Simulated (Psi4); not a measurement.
# SiCNClF2 (SMILES N#C[Si](F)(F)Cl) at MP3/cc-pVDZ

What is the vertical ionisation energy of SiCNClF2 at MP3/cc-pVDZ? 

The results are computed with Psi4 1.11.

6 further runs of the same task are left out: 2 that didn't finish, 4 set aside as unsound or not needed.

## Step 1: The molecule

The species is SiCNClF2 (6 atoms), meant as a singlet with charge 0. SMILES: `N#C[Si](F)(F)Cl`. The shape is that of a PBE0-D4/def2-TZVP optimisation.

Bond lengths: N1–C2 1.150 Å, C2–Si3 1.827 Å, Si3–F4 1.567 Å, Si3–F5 1.567 Å, Si3–Cl6 1.998 Å. Angles: N1–C2–Si3 179.1°, C2–Si3–F4 108.2°, C2–Si3–F5 108.2°, C2–Si3–Cl6 110.3°, F4–Si3–F5 108.8°, F4–Si3–Cl6 110.6°, F5–Si3–Cl6 110.6°.

## Step 2: The energy at MP3/cc-pVDZ

Input file calc.py:

```python
import psi4

psi4.set_memory(2200000000)
psi4.set_num_threads(1)
psi4.core.set_output_file('output.dat', False)

mol = psi4.geometry("""
0 1
N      1.925400    -1.092200     1.077400
C      1.030100    -0.609300     0.540000
Si    -0.394400     0.176700    -0.290300
F     -1.487900    -0.920300    -0.527700
F      0.087600     0.719200    -1.679000
Cl    -1.118900     1.661900     0.833400
units angstrom
symmetry c1
""")

psi4.set_options({
    'puream': True,
    'e_convergence': 1e-09,
    'd_convergence': 1e-08,
    'scf_type': 'pk',
    'num_frozen_docc': 14,
    'mp_type': 'conv',
})

e_tot = psi4.energy('mp3/cc-pVDZ')
print('E =', round(e_tot, 9))
```

Run with:

```bash
$ python calc.py
```

output.dat, cut to the lines that bear on the results:

```text
[...]
  Running in c1 symmetry.
[...]
  Nuclear repulsion =  351.977762816507550
[...]
  Multiplicity = 1
[...]
  Nalpha       = 31
  Nbeta        = 31
[...]
    Number of basis functions: 92
[...]
   @RHF iter   1: -1039.70843872452156   -1.03069e+00   5.23543e-03 ADIIS/DIIS
[...]
   @RHF iter  13: -1039.81134173958935   -6.59384e-12   5.46345e-09 DIIS
[...]
    Orbital Energies [Eh]
    ---------------------
    Doubly Occupied:
       1A   -104.880720     2A    -68.982218     3A    -26.353566
       4A    -26.353525     5A    -15.631704     6A    -11.296394
       7A    -10.610538     8A     -8.077674     9A     -8.074797
      10A     -8.074782    11A     -6.317413    12A     -4.426382
      13A     -4.425524    14A     -4.424148    15A     -1.671049
      16A     -1.649728    17A     -1.260566    18A     -1.163350
      19A     -0.871613    20A     -0.782222    21A     -0.769456
      22A     -0.745214    23A     -0.712695    24A     -0.702279
      25A     -0.693730    26A     -0.617695    27A     -0.583350
      28A     -0.534780    29A     -0.528116    30A     -0.512194
      31A     -0.505017
[...]
  @RHF Final Energy: -1039.81134173958935
   => Energetics <=
    Nuclear Repulsion Energy =            351.9777628165075498
    One-Electron Energy =               -2139.1133315583865624
    Two-Electron Energy =                 747.3242270022897173
    Total Energy =                      -1039.8113417395893521
[...]
 Multipole Moments:
 ------------------------------------------------------------------------------------
     Multipole            Electronic (a.u.)      Nuclear  (a.u.)        Total (a.u.)
 ------------------------------------------------------------------------------------
 L = 1.  Multiply by 2.5417464519 to convert [e a0] to [Debye]
 Dipole X            :         -2.0617358            1.5101730           -0.5515628
 Dipole Y            :          0.9926378           -0.5214814            0.4711564
 Dipole Z            :         -1.4083773            1.3238881           -0.0844892
 Magnitude           :                                                    0.7303070
[...]
	SCS-MP2 Total Energy (a.u.)        : -1040.64492802830887
	SOS-MP2 Total Energy (a.u.)        : -1040.62856611440088
[...]
	SOS-PI-MP2 Total Energy (a.u.)     : -1040.69142952784796
[...]
	MP2 Total Energy (a.u.)            : -1040.67765185612461
[...]
	SCS-MP3 Total Energy (a.u.)        : -1040.64635395707955
[...]
	MP3 Total Energy (a.u.)            : -1040.68335557120690
[...]
```

On the terminal:

```text
E = -1040.683355571
```

It took 21 s on 1 thread of Intel Xeon 6975P-C (Granite Rapids), shared host; peak memory 0.6 GiB.

## Step 3: The doublet cation

Input file cclf2nsi.xyz:

```xyz
6
CClF2NSi
N      1.925400    -1.092200     1.077400
C      1.030100    -0.609300     0.540000
Si    -0.394400     0.176700    -0.290300
F     -1.487900    -0.920300    -0.527700
F      0.087600     0.719200    -1.679000
Cl    -1.118900     1.661900     0.833400
```

Input file run.py:

```python
import numpy as np
from ase.calculators.psi4 import Psi4
from ase.io import read

mol = read('cclf2nsi.xyz')
calc = Psi4(atoms=mol, method='mp3', basis='cc-pVDZ', memory='2200MB', num_threads=1, charge=1, multiplicity=2, label='psi4-calc', reference='uhf')
calc.psi4.set_options({'puream': True, 'e_convergence': 1e-09, 'd_convergence': 1e-08, 'scf_type': 'pk', 'num_frozen_docc': 14, 'maxiter': 100, 'mp_type': 'conv'})
mol.calc = calc

print(f'energy: {mol.get_potential_energy():.6f} eV')
```

Run with:

```bash
$ python run.py
```

psi4-calc.dat, cut to the lines that bear on the results:

```text
[...]
  Running in c1 symmetry.
[...]
  Nuclear repulsion =  351.977762816507550
[...]
  Multiplicity = 2
[...]
  Nalpha       = 31
  Nbeta        = 30
[...]
    Number of basis functions: 92
[...]
   @UHF iter   1: -1039.17864146416105   -5.00897e-01   5.59283e-03 ADIIS/DIIS
[...]
   @UHF iter  30: -1039.34843220420612   -1.70530e-11   5.38409e-09 DIIS
[...]
   @S^2 Observed:                8.444622516E-01
[...]
  @UHF Final Energy: -1039.34843220420612
   => Energetics <=
    Nuclear Repulsion Energy =            351.9777628165075498
    One-Electron Energy =               -2123.6871119687739338
    Two-Electron Energy =                 732.3609169480602077
    Total Energy =                      -1039.3484322042063468
  UHF NO Occupations:
  HONO-2 :   29  A 1.9867944
  HONO-1 :   30  A 1.9694141
[...]
 Multipole Moments:
 ------------------------------------------------------------------------------------
     Multipole            Electronic (a.u.)      Nuclear  (a.u.)        Total (a.u.)
 ------------------------------------------------------------------------------------
 L = 1.  Multiply by 2.5417464519 to convert [e a0] to [Debye]
 Dipole X            :         -2.7596999            1.5101730           -1.2495269
 Dipole Y            :          2.5069816           -0.5214814            1.9855002
 Dipole Z            :         -0.2069916            1.3238881            1.1168965
 Magnitude           :                                                    2.5982660
[...]
	SCS-MP2 Total Energy (a.u.)        : -1040.15470323396789
	SOS-MP2 Total Energy (a.u.)        : -1040.13944136080977
[...]
	SOS-PI-MP2 Total Energy (a.u.)     : -1040.20028821900996
[...]
	MP2 Total Energy (a.u.)            : -1040.18522698028437
[...]
	SCS-MP3 Total Energy (a.u.)        : -1040.15724892361413
[...]
	MP3 Total Energy (a.u.)            : -1040.19540973886978
[...]
```

The script printed:

```text
energy: -28305.158835 eV
```

Run time: 27 s. Hardware: 1 thread of Intel Xeon 6975P-C (Granite Rapids), shared host; peak memory 0.61 GiB.

## Step 4: Outcome

Level: MP3/cc-pVDZ, 14 core orbitals frozen.

| quantity | value |
| --- | --- |
| singlet SiCNClF2: total energy | -1040.68336 Eh |
| singlet SiCNClF2: HOMO energy (Hartree–Fock orbitals) | -13.74 eV |
| singlet SiCNClF2: LUMO energy (Hartree–Fock orbitals) | 2.67 eV |
| singlet SiCNClF2: HOMO–LUMO gap (Hartree–Fock orbitals) | 16.41 eV |
| singlet SiCNClF2: correlation energy (14 core orbitals frozen) | -872.0 mEh |
| doublet cation: total energy | -1040.19541 Eh |
| doublet cation: HOMO energy (Hartree–Fock orbitals) (highest over α and β) | -18.47 eV |
| doublet cation: LUMO energy (Hartree–Fock orbitals) (lowest over α and β) | -11.19 eV |
| doublet cation: correlation energy (14 core orbitals frozen) | -847.0 mEh |
| doublet cation: ⟨S²⟩ of the reference determinant | 0.844 |
| vertical ionisation energy (to the doublet cation) | 13.278 eV |

Removing an electron at fixed nuclei costs 13.28 eV (306 kcal/mol).
